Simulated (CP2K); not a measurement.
# SnF4 (SMILES [F][Sn]([F])([F])[F]): AM1, part 2 of 2

CP2K 2026.2. The steps go on from the part before.

## Step 3: The triplet

Contents of mol.inp:

```
&GLOBAL
  PROJECT mol
  RUN_TYPE ENERGY
  PRINT_LEVEL MEDIUM
&END GLOBAL

&FORCE_EVAL
  METHOD Quickstep
  &DFT
    MULTIPLICITY 3
    UNRESTRICTED_KOHN_SHAM T
    &QS
      METHOD AM1
      EPS_DEFAULT 1.0E-10
      &SE
        &COULOMB
          CUTOFF [angstrom] 50
          RC_RANGE [angstrom] 0
        &END COULOMB
        &EXCHANGE
          CUTOFF [angstrom] 50
          RC_RANGE [angstrom] 0
        &END EXCHANGE
      &END SE
    &END QS
    &POISSON
      PERIODIC NONE
      POISSON_SOLVER ANALYTIC
    &END POISSON
    &SCF
      SCF_GUESS ATOMIC
      EPS_SCF 1.0E-07
      MAX_SCF 40
      &OT
        MINIMIZER CG
        PRECONDITIONER FULL_SINGLE_INVERSE
      &END OT
      &OUTER_SCF
        EPS_SCF 1.0E-07
        MAX_SCF 10
      &END OUTER_SCF
    &END SCF
    &PRINT
      &MOMENTS
        PERIODIC F
        REFERENCE COM
        MAX_MOMENT 1
      &END MOMENTS
      &MO_CUBES
        NLUMO 3
        NHOMO -1
        WRITE_CUBE F
      &END MO_CUBES
      &HIRSHFELD OFF
      &END HIRSHFELD
    &END PRINT
  &END DFT
  &SUBSYS
    &CELL
      ABC 19 18.6 19
      PERIODIC NONE
    &END CELL
    &COORD
      F      9.436750     8.390500    10.988750
      Sn     9.316350     9.247200     9.323750
      F      8.021050    10.601900     9.410150
      F      8.828850     7.998100     8.011250
      F     10.978950     9.998100     8.884850
    &END COORD
  &END SUBSYS
&END FORCE_EVAL
```

The run is started by

```console
OMP_NUM_THREADS=1 cp2k.psmp -i mol.inp -o mol.out
```

Log:

```text
CP2K| version string:                                       CP2K version 2026.2
 CP2K| Input file name                                                   mol.inp

 GLOBAL| Basis set file name                                           BASIS_SET
 GLOBAL| Potential file name                                           POTENTIAL
 GLOBAL| Coordinate file name                                      __STD_INPUT__
 GLOBAL| Method name                                                        CP2K
 GLOBAL| Project name                                                        mol
 GLOBAL| Run type                                                         ENERGY
 GLOBAL| FFT library                                                       FFTW3
 GLOBAL| Diagonalization library                                       ScaLAPACK
 GLOBAL| Global print level                                               MEDIUM
 GLOBAL| Total number of message passing processes                             1
 GLOBAL| Number of threads for this process                                    1
 GLOBAL| CPU model name                                                  UNKNOWN

 CELL| Volume [angstrom^3]:                                          6714.600000
 CELL| Vector a [angstrom]:      19.000     0.000     0.000   |a| =    19.000000
 CELL| Vector b [angstrom]:       0.000    18.600     0.000   |b| =    18.600000
 CELL| Vector c [angstrom]:       0.000     0.000    19.000   |c| =    19.000000
 CELL| Angle (b,c), alpha [degree]:                                    90.000000
 CELL| Angle (a,c), beta  [degree]:                                    90.000000
 CELL| Angle (a,b), gamma [degree]:                                    90.000000
 CELL| Numerically orthorhombic:                                             YES
 CELL| Periodicity                                                          NONE

 GENERATE|  Preliminary Number of Bonds generated:                             0
 GENERATE|  Achieved consistency in connectivity generation.

                                   2008 - 2015

 SEMIEMPIRICAL|                             Coulomb Integral cutoff/taper values
 SEMIEMPIRICAL| Cutoff [a.u.]                                             94.486
 SEMIEMPIRICAL| Taper  [a.u.]                                             94.486
 SEMIEMPIRICAL| Range  [a.u.]                                              0.000

 SEMIEMPIRICAL|                            Exchange Integral cutoff/taper values
 SEMIEMPIRICAL| Cutoff [a.u.]                                             94.486
 SEMIEMPIRICAL| Taper  [a.u.]                                             94.486
 SEMIEMPIRICAL| Range  [a.u.]                                              0.000

 ATOMIC KIND INFORMATION

  1. Atomic kind: F                                     Number of atoms:       4

     Orbital Basis Set                                           Fluorine_STO-6G

       Number of orbital shell sets:                                           2
       Number of orbital shells:                                               2
       Number of primitive Cartesian functions:                               12
       Number of Cartesian basis functions:                                    4
       Number of spherical basis functions:                                    4
       Norm type:                                                              2

     AE Potential information for                                       Fluorine
       Gaussian exponent of the core charge distribution:               3.858025
       Electronic configuration (s p d ...):                       2   5   0   0

  2. Atomic kind: Sn                                    Number of atoms:       1

     Orbital Basis Set                                                Tin_STO-6G

       Number of orbital shell sets:                                           2
       Number of orbital shells:                                               2
       Number of primitive Cartesian functions:                               12
       Number of Cartesian basis functions:                                    4
       Number of spherical basis functions:                                    4
       Norm type:                                                              2

     AE Potential information for                                            Tin
       Gaussian exponent of the core charge distribution:               1.005986
       Electronic configuration (s p d ...):                       2   2   0   0

 MOLECULE KIND INFORMATION

 All atoms are their own molecule, skipping detailed information

 TOTAL NUMBERS AND MAXIMUM NUMBERS

  Total number of            - Atomic kinds:                                   2
                             - Atoms:                                          5
                             - Shell sets:                                    10
                             - Shells:                                        10
                             - Primitive Cartesian functions:                 60
                             - Cartesian basis functions:                     20
                             - Spherical basis functions:                     20

  Maximum angular momentum of the orbital basis functions:                     1

 MODULE QUICKSTEP: ATOMIC COORDINATES IN ANGSTROM

   Atom Kind Element         X             Y             Z       Z(eff)     Mass
      1    1 F     9      9.436750      8.390500     10.988750   7.0000  18.9984
      2    2 Sn   50      9.316350      9.247200      9.323750   4.0000 118.7100
      3    1 F     9      8.021050     10.601900      9.410150   7.0000  18.9984
      4    1 F     9      8.828850      7.998100      8.011250   7.0000  18.9984
      5    1 F     9     10.978950      9.998100      8.884850   7.0000  18.9984

 SCF PARAMETERS         Density guess:                                    ATOMIC
                        --------------------------------------------------------
                        max_scf:                                              40
                        max_scf_history:                                       0
                        max_diis:                                              4
                        --------------------------------------------------------
                        eps_scf:                                        1.00E-07
                        eps_scf_history:                                0.00E+00
                        eps_diis:                                       0.00E+00
                        eps_eigval:                                     1.00E-05
                        --------------------------------------------------------
                        level_shift [a.u.]:                             0.000000
                        --------------------------------------------------------
                        Outer loop SCF in use
                        No variables optimised in outer loop
                        eps_scf                                         1.00E-07
                        max_scf                                               10
                        No outer loop optimization
                        step_size                                       5.00E-01

 PW_GRID| Information for grid number                                          1
 PW_GRID| Cutoff [a.u.]                                                      1.0
 PW_GRID| spherical cutoff:                                                   NO
 PW_GRID|   Bounds   1             -9       8                Points:          18
 PW_GRID|   Bounds   2             -7       7                Points:          15
 PW_GRID|   Bounds   3             -9       8                Points:          18
 PW_GRID| Volume element (a.u.^3)   9.324         Volume (a.u.^3)     45312.3674
 PW_GRID| Grid span                                                    FULLSPACE

 POISSON| Solver                                                        ANALYTIC
 POISSON| Periodicity                                                       NONE

 Extrapolation method: initial_guess

 Spin 1

 Number of electrons:                                                         17
 Number of occupied orbitals:                                                 17
 Number of molecular orbitals:                                                17

 Spin 2

 Number of electrons:                                                         15
 Number of occupied orbitals:                                                 15
 Number of molecular orbitals:                                                15

 Number of orbital functions:                                                 20
 Number of independent orbital functions:                                     20

 SCF WAVEFUNCTION OPTIMIZATION

  ----------------------------------- OT ---------------------------------------
  Minimizer      : CG                  : conjugate gradient
  Preconditioner : FULL_SINGLE_INVERSE : inversion of
                                         H + eS - 2*(Sc)(c^T*H*c+const)(Sc)^T
  Precond_solver : DEFAULT
  Line search    : 2PNT                : 2 energies, one gradient
  stepsize       :    0.08000000                  energy_gap     :    0.08000000
  eps_taylor     :   0.10000E-15                  max_taylor     :             4
  ----------------------------------- OT ---------------------------------------

  Step     Update method      Time    Convergence         Total energy    Change
  ------------------------------------------------------------------------------
     1 OT CG       0.80E-01    0.0     0.20190527       -70.6270572813 -7.06E+01
     - OT LS       0.15E+00    0.0                      -72.1412811983
     2 OT CG       0.15E+00    0.0     0.12501458       -72.1738042300 -1.55E+00
     - OT LS       0.86E-01    0.0                      -72.2713759268
     3 OT CG       0.86E-01    0.0     0.12453839       -72.3634113944 -1.90E-01
     - OT LS       0.11E+00    0.0                      -72.8747633853
[... 71 lines of this table left out ...]
     - OT LS       0.32E+00    0.0                      -74.1876050299
    40 OT CG       0.32E+00    0.0     0.00069451       -74.1876050459 -4.33E-05

  Leaving inner SCF loop after reaching    40 steps.

  Core-core repulsion energy [eV]:                           2086.01794927446053
  Core Hamiltonian energy [eV]:                             -3450.10631966700976
  Two-electron integral energy [eV]:                        -1309.31805582020934
  Electronic energy [eV]:                                   -4104.76534757711488

  Total energy [eV]:                                        -2018.74739830265344

  Atomic reference energy [eV]:                              2016.25856553475001
  Heat of formation [kcal/mol]:                               -57.39385163714117

  outer SCF iter =    1 RMS gradient =   0.69E-03 energy =        -74.1876050459

  ----------------------------------- OT ---------------------------------------
  Minimizer      : CG                  : conjugate gradient
  Preconditioner : FULL_SINGLE_INVERSE : inversion of
                                         H + eS - 2*(Sc)(c^T*H*c+const)(Sc)^T
  Precond_solver : DEFAULT
  Line search    : 2PNT                : 2 energies, one gradient
  stepsize       :    0.08000000                  energy_gap     :    0.08000000
  eps_taylor     :   0.10000E-15                  max_taylor     :             4
  ----------------------------------- OT ---------------------------------------

  Step     Update method      Time    Convergence         Total energy    Change
  ------------------------------------------------------------------------------
     1 OT CG       0.80E-01    0.0     0.00084916       -74.1876465194 -4.15E-05
     - OT LS       0.32E+00    0.0                      -74.1876797042
     2 OT CG       0.32E+00    0.0     0.00058372       -74.1877344456 -8.79E-05
     - OT LS       0.59E+00    0.0                      -74.1877910786
     3 OT CG       0.59E+00    0.0     0.00048909       -74.1878060658 -7.16E-05
     - OT LS       0.31E+00    0.0                      -74.1878111521
[... 71 lines of this table left out ...]
     - OT LS       0.62E+00    0.0                      -74.1878909987
    40 OT CG       0.62E+00    0.0     0.00000987       -74.1878909995 -1.37E-08

  Leaving inner SCF loop after reaching    40 steps.

  Core-core repulsion energy [eV]:                           2086.01794927446053
  Core Hamiltonian energy [eV]:                             -3450.06074903048830
  Two-electron integral energy [eV]:                        -1309.42475947863613
  Electronic energy [eV]:                                   -4104.77312876980614

  Total energy [eV]:                                        -2018.75517949534606

  Atomic reference energy [eV]:                              2016.25856553475001
  Heat of formation [kcal/mol]:                               -57.57329021763316

  outer SCF iter =    2 RMS gradient =   0.99E-05 energy =        -74.1878909995

  ----------------------------------- OT ---------------------------------------
  Minimizer      : CG                  : conjugate gradient
  Preconditioner : FULL_SINGLE_INVERSE : inversion of
                                         H + eS - 2*(Sc)(c^T*H*c+const)(Sc)^T
  Precond_solver : DEFAULT
  Line search    : 2PNT                : 2 energies, one gradient
  stepsize       :    0.08000000                  energy_gap     :    0.08000000
  eps_taylor     :   0.10000E-15                  max_taylor     :             4
  ----------------------------------- OT ---------------------------------------

  Step     Update method      Time    Convergence         Total energy    Change
  ------------------------------------------------------------------------------
     1 OT CG       0.80E-01    0.0     0.00000673       -74.1878910177 -1.82E-08
     - OT LS       0.29E+00    0.0                      -74.1878910197
     2 OT CG       0.29E+00    0.0     0.00000413       -74.1878910220 -4.26E-09
     - OT LS       0.56E+00    0.0                      -74.1878910244
     3 OT CG       0.56E+00    0.0     0.00000301       -74.1878910251 -3.14E-09
     - OT LS       0.38E+00    0.0                      -74.1878910260
[... 23 lines of this table left out ...]
     - OT LS       0.34E+00    0.0                      -74.1878910277
    16 OT CG       0.34E+00    0.0     0.00000006       -74.1878910277 -1.14E-12

  *** SCF run converged in    16 steps ***

  Core-core repulsion energy [eV]:                           2086.01794927446053
  Core Hamiltonian energy [eV]:                             -3450.06659628733723
  Two-electron integral energy [eV]:                        -1309.41306649837588
  Electronic energy [eV]:                                   -4104.77312953652472

  Total energy [eV]:                                        -2018.75518026206487

  Atomic reference energy [eV]:                              2016.25856553475001
  Heat of formation [kcal/mol]:                               -57.57330789859200

  outer SCF iter =    3 RMS gradient =   0.62E-07 energy =        -74.1878910277
  outer SCF loop converged in   3 iterations or  189 steps

 POPULATION ANALYSIS

 # Atom  Element  Kind  Atomic population (alpha,beta)   Net charge  Spin moment
      1     F        1           3.818193     3.697626    -0.515818     0.120567
      3     F        1           3.817971     3.698296    -0.516267     0.119675
      4     F        1           3.958889     2.898045     0.143066     1.060844
      5     F        1           3.825828     3.674152    -0.499980     0.151676
      2     Sn       2           1.579119     1.031881     1.389000     0.547238
 # Total charge and spin        17.000000    15.000000     0.000000

 SE_DIPOLE| Dipole type                                             non-periodic
 SE_DIPOLE| Moment [a.u.]           0.45282650       1.22911540       1.31430932
 SE_DIPOLE| Moment [Debye]          1.15097005       3.12409944       3.34064077
 SE_DIPOLE| Derivative [a.u.]       0.00000000       0.00000000       0.00000000

 *** WARNING in qs_scf_post_se.F:140 :: Printing of MO cube files not ***
 *** implemented for Semi-Empirical method.                           ***

 ENERGY| Total FORCE_EVAL ( QS ) energy [hartree]            -74.187891027661465

 MEMORY| Estimated peak process memory [MiB]                                 139

 -------------------------------------------------------------------------------
 ----                             MULTIGRID INFO                            ----
 -------------------------------------------------------------------------------
 total grid count     :           600              cutoff [a.u.]            1.00

 -------------------------------------------------------------------------------
 -                                                                             -
 -                                T I M I N G                                  -
 -                                                                             -
 -------------------------------------------------------------------------------
 SUBROUTINE                       CALLS  ASD         SELF TIME        TOTAL TIME
                                MAXIMUM       AVERAGE  MAXIMUM  AVERAGE  MAXIMUM
 CP2K                                 1  1.0    0.003    0.003    1.700    1.700
 qs_energies                          1  2.0    0.000    0.000    1.693    1.693
 scf_env_do_scf                       1  3.0    0.000    0.000    1.689    1.689
 scf_env_do_scf_inner_loop          189  4.0    0.012    0.012    1.661    1.661
 qs_scf_new_mos                     189  5.0    0.001    0.001    1.500    1.500
 qs_scf_loop_do_ot                  189  6.0    0.001    0.001    1.499    1.499
 ot_scf_mini                        189  7.0    0.002    0.002    1.388    1.388
 dbcsr_multiply_generic            4760  9.9    0.083    0.083    1.317    1.317
 ot_mini                            189  8.0    0.001    0.001    0.749    0.749
 qs_ot_get_derivative               192  9.0    0.001    0.001    0.669    0.669
 make_m2s                          9520 10.9    0.039    0.039    0.541    0.541
 qs_ot_get_p                        384  8.0    0.001    0.001    0.421    0.421
 multiply_cannon                   4760 10.9    0.234    0.234    0.379    0.379
 make_images                       9520 11.9    0.104    0.104    0.287    0.287
 qs_ot_get_derivative_taylor        114 10.0    0.002    0.002    0.279    0.279
 -------------------------------------------------------------------------------

 -------------------------------------------------------------------------------
```

Run time: 1.9 s. Hardware: 1 thread of Arm Neoverse V1, shared host.

## Step 4: Summary of results

What follows sums up all 2 parts.

At AM1:

```
                                        quantity            value
                           singlet: total energy     -74.33339 Eh
                          singlet: dipole moment           0.00 D
                            singlet: HOMO energy        -14.03 eV
                            singlet: LUMO energy         -1.99 eV
                          singlet: HOMO–LUMO gap         12.04 eV
                      singlet: heat of formation  -148.9 kcal/mol
                           triplet: total energy     -74.18789 Eh
                          triplet: dipole moment           4.72 D
                      triplet: heat of formation   -57.6 kcal/mol
vertical energy of the triplet above the singlet         3.959 eV
```

In words: At this shape the triplet lies 3.96 eV (91 kcal/mol) above the singlet.
